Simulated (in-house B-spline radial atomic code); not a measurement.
# Pu⁸⁺: excited configurations in jj coupling

How much energy does it take to promote electrons of Pu⁸⁺ to other shells? Each configuration is solved by itself and compared with the reference.

Program: in-house B-spline radial atomic code version 1. Level of theory: Dirac-Hartree-Fock, average of configuration, Fermi nucleus, basis-set limit. These are calculated values, not measurements, unless marked.

## (1) Starting point

| Quantity | Value |
| --- | --- |
| element | plutonium (Z = 94) |
| charge | +8 |
| electrons | 86 |
| configuration | 1s2 2s2 2p6 3s2 3p6 3d10 4s2 4p6 4d10 4f14 5s2 5p6 5d10 5f-3 6s2 6p-2 6p+1 |
| Hamiltonian | Dirac-Coulomb |
| nucleus | Fermi, rms radius 5.895 fm |

In configurations, a minus sign after the shell means j = l − 1/2 and a plus sign j = l + 1/2; the count of electrons follows.

Settings of the run:

```ini
Z = 94
electrons = 86.0
configuration = 1s2 2s2 2p6 3s2 3p6 3d10 4s2 4p6 4d10 4f14 5s2 5p6 5d10 5f-3 6s2 6p-2 6p+1
hamiltonian = dirac
method = hf
spin_polarised = False
nucleus = fermi
rms_radius = 5.8948
mass_number = 244
atomic_mass = 244.064204401
speed_of_light = 137.035999084
```

The reference is known from an earlier run: -29641.817761 hartree in all. Up to eight levels, counted from the top:

| orbital | occupation | energy (eV) | <r> (bohr) |
| --- | --- | --- | --- |
| 5p1/2 | 2 | -410.17 | 0.6667 |
| 5p3/2 | 4 | -343.32 | 0.7406 |
| 5d3/2 | 4 | -237.60 | 0.8197 |
| 5d5/2 | 6 | -223.36 | 0.8409 |
| 6s1/2 | 2 | -155.82 | 1.331 |
| 6p1/2 | 2 | -132.98 | 1.430 |
| 6p3/2 | 1 | -118.14 | 1.582 |
| 5f5/2 | 3 | -113.13 | 1.100 |

## (2) Run with 1s2 2s2 2p6 3s2 3p6 3d10 4s2 4p6 4d10 4f-6 4f+7 5s2 5p6 5d10 5f-3 6s2 6p-2 6p+1 9f+1

Settings of the run:

```ini
Z = 94
electrons = 86.0
configuration = 1s2 2s2 2p6 3s2 3p6 3d10 4s2 4p6 4d10 4f-6 4f+7 5s2 5p6 5d10 5f-3 6s2 6p-2 6p+1 9f+1
hamiltonian = dirac
method = hf
spin_polarised = False
nucleus = fermi
rms_radius = 5.8948
mass_number = 244
atomic_mass = 244.064204401
speed_of_light = 137.035999084
```

The program writes no log. Results of the run, from its result record (rounded, main fields):

```text
{
  "status": "converged",
  "scf [iteration, energy, orbital gradient]": [
    [1, -29596.9614654, 1.91],
    [2, -29618.0697514, 0.543],
    [3, -29622.1667904, 0.155],
    [4, -29622.4856841, 0.0543],
    [5, -29622.5203636, 0.0184],
    [6, -29622.5241963, 0.00495],
    [7, -29622.5245165, 0.000358],
    [8, -29622.524518, 4.34e-05],
    [9, -29622.524518, 1.23e-06],
    [10, -29622.524518, 2.35e-07]
  ],
  "energy [hartree]": {"total": -29622.5245181, "kinetic": 36639.0094223, "nuclear": -76343.8997455, "coulomb": 10558.2557082, "exact_exchange": -475.889903054},
  "breit [hartree]": {"gaunt": 45.48674, "retardation": -4.785118, "frequency_dependence": -1.115551},
  "qed [hartree]": {"self_energy": 37.22512, "uehling": -9.587774, "wichmann_kroll": 0.5232691},
  "total_with_corrections [hartree]": -29554.7403022,
  "orbitals [hartree, bohr; first row names the columns]": [
    ["name", "occ", "eps", "<r>"],
    ["1s1/2", 2.0, -4514.4051, 0.013227],
    ["2s1/2", 2.0, -861.85935, 0.054679],
    ["2p1/2", 2.0, -830.95023, 0.044197],
    ["2p3/2", 4.0, -674.19805, 0.054665],
    ["3s1/2", 2.0, -226.65072, 0.14234],
    ["3p1/2", 2.0, -212.62628, 0.13369],
    ["3p3/2", 4.0, -175.88439, 0.15238],
    ["3d3/2", 4.0, -153.91435, 0.13147],
    ["3d5/2", 6.0, -146.52796, 0.13691],
    ["4s1/2", 2.0, -64.273811, 0.30807],
    ["4p1/2", 2.0, -57.888417, 0.30605],
    ["4p3/2", 4.0, -47.958733, 0.34133],
    ["4d3/2", 4.0, -37.800895, 0.33688],
    ["4d5/2", 6.0, -35.872138, 0.34752],
    ["4f5/2", 6.0, -22.561808, 0.33357],
    ["4f7/2", 7.0, -22.005302, 0.33896],
    ["5s1/2", 2.0, -18.688987, 0.63607],
    ["5p1/2", 2.0, -16.083155, 0.65864],
    ["5p3/2", 4.0, -13.537641, 0.73062],
    ["5d3/2", 4.0, -9.6014924, 0.80246],
    ["5d5/2", 6.0, -9.0427896, 0.82343],
    ["5f5/2", 3.0, -4.8698511, 1.0402],
    ["6s1/2", 2.0, -6.3078376, 1.2972],
    ["6p1/2", 2.0, -5.4324054, 1.386],
    ["6p3/2", 1.0, -4.8431672, 1.5284],
    ["9f7/2", 1.0, -0.72599647, 8.6788]
  ],
  "sum_r [bohr^k]": {"-1": 812.3469, "1": 45.7086, "2": 115.0987},
  "energy_minus_base [hartree]": 19.2932434,
  "energy_minus_base_with_corrections [hartree]": 19.3120004
}
```

Wall time 1.5 s (1 thread, shared host).

energy_minus_base is the energy less that of the reference run.

## (3) 1s2 2s2 2p6 3s2 3p6 3d10 4s2 4p6 4d10 4f-6 4f+7 5s2 5p6 5d10 5f+3 6s2 6p-1 6p+2 6f-1

Settings of the run:

```ini
Z = 94
electrons = 86.0
configuration = 1s2 2s2 2p6 3s2 3p6 3d10 4s2 4p6 4d10 4f-6 4f+7 5s2 5p6 5d10 5f+3 6s2 6p-1 6p+2 6f-1
hamiltonian = dirac
method = hf
spin_polarised = False
nucleus = fermi
rms_radius = 5.8948
mass_number = 244
atomic_mass = 244.064204401
speed_of_light = 137.035999084
```

Results of the run:

```text
{
  "status": "converged",
  "scf [iteration, energy, orbital gradient]": [
    [1, -29597.7932869, 1.92],
    [2, -29618.2965726, 0.559],
    [3, -29622.7631817, 0.156],
    [4, -29623.0909577, 0.052],
    [5, -29623.1242834, 0.0174],
    [6, -29623.1281678, 0.00458],
    [7, -29623.1284713, 0.000298],
    [8, -29623.128472, 3.81e-05],
    [9, -29623.128472, 8.52e-07]
  ],
  "energy [hartree]": {"total": -29623.128472, "kinetic": 36637.5876407, "nuclear": -76360.8828589, "coulomb": 10575.4054722, "exact_exchange": -475.23872599},
  "breit [hartree]": {"gaunt": 45.47561, "retardation": -4.785075, "frequency_dependence": -1.116692},
  "qed [hartree]": {"self_energy": 37.22535, "uehling": -9.58732, "wichmann_kroll": 0.5232407},
  "total_with_corrections [hartree]": -29555.3558159,
  "orbitals [hartree, bohr; first row names the columns]": [
    ["name", "occ", "eps", "<r>"],
    ["1s1/2", 2.0, -4514.2151, 0.013227],
    ["2s1/2", 2.0, -861.65762, 0.054679],
    ["2p1/2", 2.0, -830.74411, 0.044197],
    ["2p3/2", 4.0, -673.9983, 0.054665],
    ["3s1/2", 2.0, -226.44408, 0.14234],
    ["3p1/2", 2.0, -212.39892, 0.13369],
    ["3p3/2", 4.0, -175.68861, 0.15238],
    ["3d3/2", 4.0, -153.67849, 0.13146],
    ["3d5/2", 6.0, -146.34205, 0.13692],
    ["4s1/2", 2.0, -64.066397, 0.30806],
    ["4p1/2", 2.0, -57.665161, 0.30611],
    ["4p3/2", 4.0, -47.756653, 0.3413],
    ["4d3/2", 4.0, -37.580802, 0.33684],
    ["4d5/2", 6.0, -35.671865, 0.34755],
    ["4f5/2", 6.0, -22.31302, 0.33377],
    ["4f7/2", 7.0, -21.827598, 0.33857],
    ["5s1/2", 2.0, -18.482395, 0.63593],
    ["5p1/2", 2.0, -15.796671, 0.65854],
    ["5p3/2", 4.0, -13.372535, 0.73065],
    ["5d3/2", 4.0, -9.2248528, 0.79809],
    ["5d5/2", 6.0, -8.9422204, 0.82487],
    ["5f7/2", 3.0, -4.5659587, 1.0547],
    ["6s1/2", 2.0, -6.0759774, 1.2997],
    ["6p1/2", 1.0, -5.2069653, 1.3908],
    ["6p3/2", 2.0, -4.6245122, 1.5293],
    ["6f5/2", 1.0, -2.1059399, 2.6049]
  ],
  "sum_r [bohr^k]": {"-1": 812.5276, "1": 39.82139, "2": 38.71676},
  "energy_minus_base [hartree]": 18.6892894,
  "energy_minus_base_with_corrections [hartree]": 18.6964867
}
```

Run time: 1.3 s. Hardware: 1 thread, shared host.

## (4) Run with 1s2 2s2 2p6 3s2 3p6 3d10 4s2 4p6 4d10 4f14 5s2 5p6 5d-3 5d+6 5f-3 6s2 6p-2 6p+1 8d-1

Settings of the run:

```ini
Z = 94
electrons = 86.0
configuration = 1s2 2s2 2p6 3s2 3p6 3d10 4s2 4p6 4d10 4f14 5s2 5p6 5d-3 5d+6 5f-3 6s2 6p-2 6p+1 8d-1
hamiltonian = dirac
method = hf
spin_polarised = False
nucleus = fermi
rms_radius = 5.8948
mass_number = 244
atomic_mass = 244.064204401
speed_of_light = 137.035999084
```

Results of the run:

```text
{
  "status": "converged",
  "scf [iteration, energy, orbital gradient]": [
    [1, -29612.728834, 1.91],
    [2, -29631.2427437, 0.47],
    [3, -29634.1729439, 0.136],
    [4, -29634.4205496, 0.0486],
    [5, -29634.4512791, 0.0159],
    [6, -29634.4540846, 0.00402],
    [7, -29634.4543085, 0.000279],
    [8, -29634.4543096, 4.09e-05],
    [9, -29634.4543096, 1.2e-06],
    [10, -29634.4543096, 2.22e-07]
  ],
  "energy [hartree]": {"total": -29634.4543096, "kinetic": 36647.3128564, "nuclear": -76419.7634249, "coulomb": 10615.8234578, "exact_exchange": -477.827198901},
  "breit [hartree]": {"gaunt": 45.46373, "retardation": -4.781771, "frequency_dependence": -1.115091},
  "qed [hartree]": {"self_energy": 37.22063, "uehling": -9.586865, "wichmann_kroll": 0.5232193},
  "total_with_corrections [hartree]": -29566.6929356,
  "orbitals [hartree, bohr; first row names the columns]": [
    ["name", "occ", "eps", "<r>"],
    ["1s1/2", 2.0, -4513.5783, 0.013227],
    ["2s1/2", 2.0, -860.95231, 0.054676],
    ["2p1/2", 2.0, -830.0564, 0.044194],
    ["2p3/2", 4.0, -673.29373, 0.054661],
    ["3s1/2", 2.0, -225.63719, 0.14235],
    ["3p1/2", 2.0, -211.60054, 0.13369],
    ["3p3/2", 4.0, -174.89212, 0.15241],
    ["3d3/2", 4.0, -152.87747, 0.13148],
    ["3d5/2", 6.0, -145.56076, 0.13695],
    ["4s1/2", 2.0, -63.472318, 0.3088],
    ["4p1/2", 2.0, -57.05327, 0.30693],
    ["4p3/2", 4.0, -47.250585, 0.34248],
    ["4d3/2", 4.0, -37.015305, 0.33893],
    ["4d5/2", 6.0, -35.222566, 0.34916],
    ["4f5/2", 6.0, -21.752819, 0.33658],
    ["4f7/2", 8.0, -21.248076, 0.34212],
    ["5s1/2", 2.0, -18.337203, 0.64026],
    ["5p1/2", 2.0, -15.677783, 0.66325],
    ["5p3/2", 4.0, -13.270059, 0.73655],
    ["5d3/2", 3.0, -9.3657289, 0.81102],
    ["5d5/2", 6.0, -8.8386692, 0.83199],
    ["5f5/2", 3.0, -4.6630849, 1.0655],
    ["6s1/2", 2.0, -6.1878822, 1.3049],
    ["6p1/2", 2.0, -5.3132883, 1.3958],
    ["6p3/2", 1.0, -4.7367349, 1.5367],
    ["8d3/2", 1.0, -1.2712521, 5.0708]
  ],
  "sum_r [bohr^k]": {"-1": 813.154, "1": 41.94426, "2": 59.1461},
  "energy_minus_base [hartree]": 7.36345183,
  "energy_minus_base_with_corrections [hartree]": 7.35936705
}
```

Wall time 1.4 s (1 thread, shared host).

## (5) Configuration 1s2 2s2 2p6 3s2 3p6 3d10 4s2 4p6 4d10 4f-5 4f+8 5s2 5p6 5d10 5f-1 5f+2 6s2 6p-2 6p+1 10f-1

Settings of the run:

```ini
Z = 94
electrons = 86.0
configuration = 1s2 2s2 2p6 3s2 3p6 3d10 4s2 4p6 4d10 4f-5 4f+8 5s2 5p6 5d10 5f-1 5f+2 6s2 6p-2 6p+1 10f-1
hamiltonian = dirac
method = hf
spin_polarised = False
nucleus = fermi
rms_radius = 5.8948
mass_number = 244
atomic_mass = 244.064204401
speed_of_light = 137.035999084
```

Results of the run:

```text
{
  "status": "converged",
  "scf [iteration, energy, orbital gradient]": [
    [1, -29596.1789646, 1.91],
    [2, -29617.236423, 0.544],
    [3, -29621.3613041, 0.156],
    [4, -29621.6791916, 0.054],
    [5, -29621.7132459, 0.0182],
    [6, -29621.7172575, 0.00496],
    [7, -29621.7175987, 0.000404],
    [8, -29621.7176013, 0.000351],
    [9, -29621.7176014, 7.27e-05],
    [10, -29621.7176014, 6.3e-06],
    [11, -29621.7176014, 1.44e-06],
    [12, -29621.7176014, 5.48e-07]
  ],
  "energy [hartree]": {"total": -29621.7176014, "kinetic": 36637.1744254, "nuclear": -76335.9720373, "coulomb": 10552.4446238, "exact_exchange": -475.364613335},
  "breit [hartree]": {"gaunt": 45.47046, "retardation": -4.785155, "frequency_dependence": -1.115832},
  "qed [hartree]": {"self_energy": 37.22741, "uehling": -9.587841, "wichmann_kroll": 0.5232727},
  "total_with_corrections [hartree]": -29553.947757,
  "orbitals [hartree, bohr; first row names the columns]": [
    ["name", "occ", "eps", "<r>"],
    ["1s1/2", 2.0, -4514.4907, 0.013227],
    ["2s1/2", 2.0, -861.94776, 0.054679],
    ["2p1/2", 2.0, -831.03656, 0.044197],
    ["2p3/2", 4.0, -674.28803, 0.054666],
    ["3s1/2", 2.0, -226.73288, 0.14234],
    ["3p1/2", 2.0, -212.65645, 0.13366],
    ["3p3/2", 4.0, -175.99801, 0.15239],
    ["3d3/2", 4.0, -153.89717, 0.13139],
    ["3d5/2", 6.0, -146.68172, 0.13695],
    ["4s1/2", 2.0, -64.336205, 0.30804],
    ["4p1/2", 2.0, -57.87092, 0.30605],
    ["4p3/2", 4.0, -48.053143, 0.34126],
    ["4d3/2", 4.0, -37.719191, 0.33699],
    ["4d5/2", 6.0, -36.023382, 0.34735],
    ["4f5/2", 5.0, -22.549627, 0.33365],
    ["4f7/2", 8.0, -22.119698, 0.33865],
    ["5s1/2", 2.0, -18.738256, 0.63592],
    ["5p1/2", 2.0, -16.079454, 0.65786],
    ["5p3/2", 4.0, -13.612933, 0.73069],
    ["5d3/2", 4.0, -9.5295826, 0.80094],
    ["5d5/2", 6.0, -9.1658715, 0.82361],
    ["5f5/2", 1.0, -4.8637503, 1.0507],
    ["5f7/2", 2.0, -4.8182388, 1.0511],
    ["6s1/2", 2.0, -6.3453016, 1.2964],
    ["6p1/2", 2.0, -5.4421082, 1.3881],
    ["6p3/2", 1.0, -4.8878464, 1.5252],
    ["10f5/2", 1.0, -0.5724557, 11.271]
  ],
  "sum_r [bohr^k]": {"-1": 812.2626, "1": 48.32793, "2": 173.1253},
  "energy_minus_base [hartree]": 20.10016,
  "energy_minus_base_with_corrections [hartree]": 20.1045456
}
```

Run time: 1.8 s. Hardware: 1 thread, shared host.

## (6) Configuration 1s2 2s2 2p6 3s2 3p6 3d10 4s2 4p6 4d10 4f14 5s2 5p6 5d10 5f-1 5f+2 6s2 6p-2 7f-1

Settings of the run:

```ini
Z = 94
electrons = 86.0
configuration = 1s2 2s2 2p6 3s2 3p6 3d10 4s2 4p6 4d10 4f14 5s2 5p6 5d10 5f-1 5f+2 6s2 6p-2 7f-1
hamiltonian = dirac
method = hf
spin_polarised = False
nucleus = fermi
rms_radius = 5.8948
mass_number = 244
atomic_mass = 244.064204401
speed_of_light = 137.035999084
```

Results of the run:

```text
{
  "status": "converged",
  "scf [iteration, energy, orbital gradient]": [
    [1, -29617.9001306, 1.91],
    [2, -29635.6339699, 0.445],
    [3, -29638.4299601, 0.13],
    [4, -29638.650667, 0.0465],
    [5, -29638.6783792, 0.014],
    [6, -29638.682213, 0.00386],
    [7, -29638.6824003, 0.00151],
    [8, -29638.6823876, 0.00156],
    [9, -29638.6823914, 0.000331],
    [10, -29638.6823926, 4.71e-05],
    [11, -29638.6823926, 1.74e-05],
    [12, -29638.6823926, 3.66e-06],
    [13, -29638.6823926, 4.92e-07]
  ],
  "energy [hartree]": {"total": -29638.6823926, "kinetic": 36651.0738887, "nuclear": -76458.5619799, "coulomb": 10647.9027201, "exact_exchange": -479.097021511},
  "breit [hartree]": {"gaunt": 45.46267, "retardation": -4.781574, "frequency_dependence": -1.114095},
  "qed [hartree]": {"self_energy": 37.21767, "uehling": -9.586445, "wichmann_kroll": 0.5231954},
  "total_with_corrections [hartree]": -29570.923463,
  "orbitals [hartree, bohr; first row names the columns]": [
    ["name", "occ", "eps", "<r>"],
    ["1s1/2", 2.0, -4513.1535, 0.013227],
    ["2s1/2", 2.0, -860.51591, 0.054676],
    ["2p1/2", 2.0, -829.62798, 0.044194],
    ["2p3/2", 4.0, -672.85321, 0.054662],
    ["3s1/2", 2.0, -225.21617, 0.14236],
    ["3p1/2", 2.0, -211.17145, 0.13369],
    ["3p3/2", 4.0, -174.47637, 0.15242],
    ["3d3/2", 4.0, -152.44679, 0.13146],
    ["3d5/2", 6.0, -145.14895, 0.13697],
    ["4s1/2", 2.0, -63.069703, 0.30885],
    ["4p1/2", 2.0, -56.656382, 0.30696],
    ["4p3/2", 4.0, -46.849928, 0.34259],
    ["4d3/2", 4.0, -36.630536, 0.33861],
    ["4d5/2", 6.0, -34.826367, 0.34932],
    ["4f5/2", 6.0, -21.336565, 0.33707],
    ["4f7/2", 8.0, -20.8679, 0.34226],
    ["5s1/2", 2.0, -18.009606, 0.64244],
    ["5p1/2", 2.0, -15.389687, 0.66549],
    ["5p3/2", 4.0, -12.982911, 0.7407],
    ["5d3/2", 4.0, -8.9794361, 0.81598],
    ["5d5/2", 6.0, -8.6185836, 0.83959],
    ["5f5/2", 1.0, -4.423551, 1.0918],
    ["5f7/2", 2.0, -4.3944927, 1.0975],
    ["6s1/2", 2.0, -5.9820406, 1.3174],
    ["6p1/2", 2.0, -5.1357327, 1.4163],
    ["7f5/2", 1.0, -1.4049931, 4.3473]
  ],
  "sum_r [bohr^k]": {"-1": 813.5667, "1": 40.7468, "2": 50.52659},
  "energy_minus_base [hartree]": 3.13536881,
  "energy_minus_base_with_corrections [hartree]": 3.12883959
}
```

Run time: 1.4 s. Hardware: 1 thread, shared host.

## (7) Energies above the reference

| net move | configuration | energy above the reference (eV) | with Breit, QED, recoil (eV) | largest <r> (bohr) |
| --- | --- | --- | --- | --- |
| 2×5f5/2, 6p3/2 → 2×5f7/2, 7f5/2 | 1s2 2s2 2p6 3s2 3p6 3d10 4s2 4p6 4d10 4f14 5s2 5p6 5d10 5f-1 5f+2 6s2 6p-2 7f-1 | 85.318 | 85.140 | 4.35 |
| 5d3/2 → 8d3/2 | 1s2 2s2 2p6 3s2 3p6 3d10 4s2 4p6 4d10 4f14 5s2 5p6 5d-3 5d+6 5f-3 6s2 6p-2 6p+1 8d-1 | 200.37 | 200.26 | 5.07 |
| 4f7/2, 3×5f5/2, 6p1/2 → 3×5f7/2, 6f5/2, 6p3/2 | 1s2 2s2 2p6 3s2 3p6 3d10 4s2 4p6 4d10 4f-6 4f+7 5s2 5p6 5d10 5f+3 6s2 6p-1 6p+2 6f-1 | 508.56 | 508.76 | 2.60 |
| 4f7/2 → 9f7/2 | 1s2 2s2 2p6 3s2 3p6 3d10 4s2 4p6 4d10 4f-6 4f+7 5s2 5p6 5d10 5f-3 6s2 6p-2 6p+1 9f+1 | 525.00 | 525.51 | 8.68 |
| 4f5/2, 2×5f5/2 → 10f5/2, 2×5f7/2 | 1s2 2s2 2p6 3s2 3p6 3d10 4s2 4p6 4d10 4f-5 4f+8 5s2 5p6 5d10 5f-1 5f+2 6s2 6p-2 6p+1 10f-1 | 546.95 | 547.07 | 11.3 |

The lowest of them is 2×5f5/2, 6p3/2 → 2×5f7/2, 7f5/2 at 85.318 eV and the highest 4f5/2, 2×5f5/2 → 10f5/2, 2×5f7/2 at 546.95 eV. Koopmans' estimate of the ionisation threshold is 113.13 eV; 4 configurations exceed it by over 2 % and could autoionise. Two partly filled shells share a symmetry and can mix in the average, which may lower the energy, for: 2×5f5/2, 6p3/2 → 2×5f7/2, 7f5/2; 5d3/2 → 8d3/2; 4f7/2, 3×5f5/2, 6p1/2 → 3×5f7/2, 6f5/2, 6p3/2; 4f7/2 → 9f7/2; 4f5/2, 2×5f5/2 → 10f5/2, 2×5f7/2. These are averages over configurations, without correlation, not spectroscopic levels.
